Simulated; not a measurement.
# GeBr2: the cost of one run

Computed with an electronic-structure code (DFT PBE, scalar-relativistic, plane waves, PAW, unless a step's input says otherwise).

### Step 1. The starting structure

The structure is cubic, space group Fm-3m (No. 225). Conventional cell: a = 7.000 Å, b = 7.000 Å, c = 7.000 Å, α = 90.00°, β = 90.00°, γ = 90.00°. Ge (site symmetry m-3m) is surrounded by 8 Br at 3.03 Å. Br (site symmetry -43m) has 4 Ge at 3.03 Å as nearest neighbours.

Coordinates:

```
CELL_PARAMETERS angstrom
0.00000 3.50005 3.50005
3.50005 0.00000 3.50005
3.50005 3.50005 0.00000
ATOMIC_POSITIONS crystal
Ge 0.00000 0.00000 0.00000
Br 0.25000 0.25000 0.25000
Br 0.75000 0.75000 0.75000
```

The cell was relaxed beforehand at this level, from an invented guess; it needn't be the stable form of this composition. At a tolerance of 0.02 Å it has space group Fm-3m (No. 225); it has 28.58 Å³/atom, an uncorrected energy of -0.38 eV/atom over the elements.

### Step 2. Electronic structure at the relaxed geometry

Input file input.yaml:

```yaml
crystal:
  lattice:
    - [0.0, 3.5000489395, 3.5000489395]
    - [3.5000489395, 0.0, 3.5000489395]
    - [3.5000489395, 3.5000489395, 0.0]
  atoms:
    - { symbol: Ge, position: [0.0, 0.0, 0.0] }
    - { symbol: Br, position: [0.25, 0.25, 0.25] }
    - { symbol: Br, position: [0.75, 0.75, 0.75] }
basis:
  ecutwfc: 420
kpoints:
  mp_grid: { grid: [8, 8, 8] }
  band_path:
    path:
      - [[0.0, 0.0, 0.0], [0.5, 0.0, 0.5], [0.625, 0.25, 0.625]]
      - [[0.375, 0.375, 0.75], [0.0, 0.0, 0.0], [0.5, 0.5, 0.5], [0.5, 0.25, 0.75], [0.5, 0.0, 0.5]]
    npoints: 14
hamiltonian:
  xc: pbe
scf:
  occupations: { method: gaussian, width: 0.02 }
  n_extra_bands: 7
output:
  forces: true
  stress: true
  eigenvalues: true
  populations: true
  dos: { projected: true, de: 0.02, nscf_kmesh: { grid: [12, 12, 12] } }
  bader: true
  write_density: true
  write_potential: true
  elf: true
  volumetric_format: npy
```

Command:

```sh
dft run input.yaml --threads 1 --pin off --max-ram 2048MiB --backend cpu --events-out ev --progress --plain --runs-dir out
```

**Question.** How long does this run take on 1 thread of Arm Neoverse V2, shared host, and how much memory does it need?

About 19 s, with a peak of 0.36 GiB.
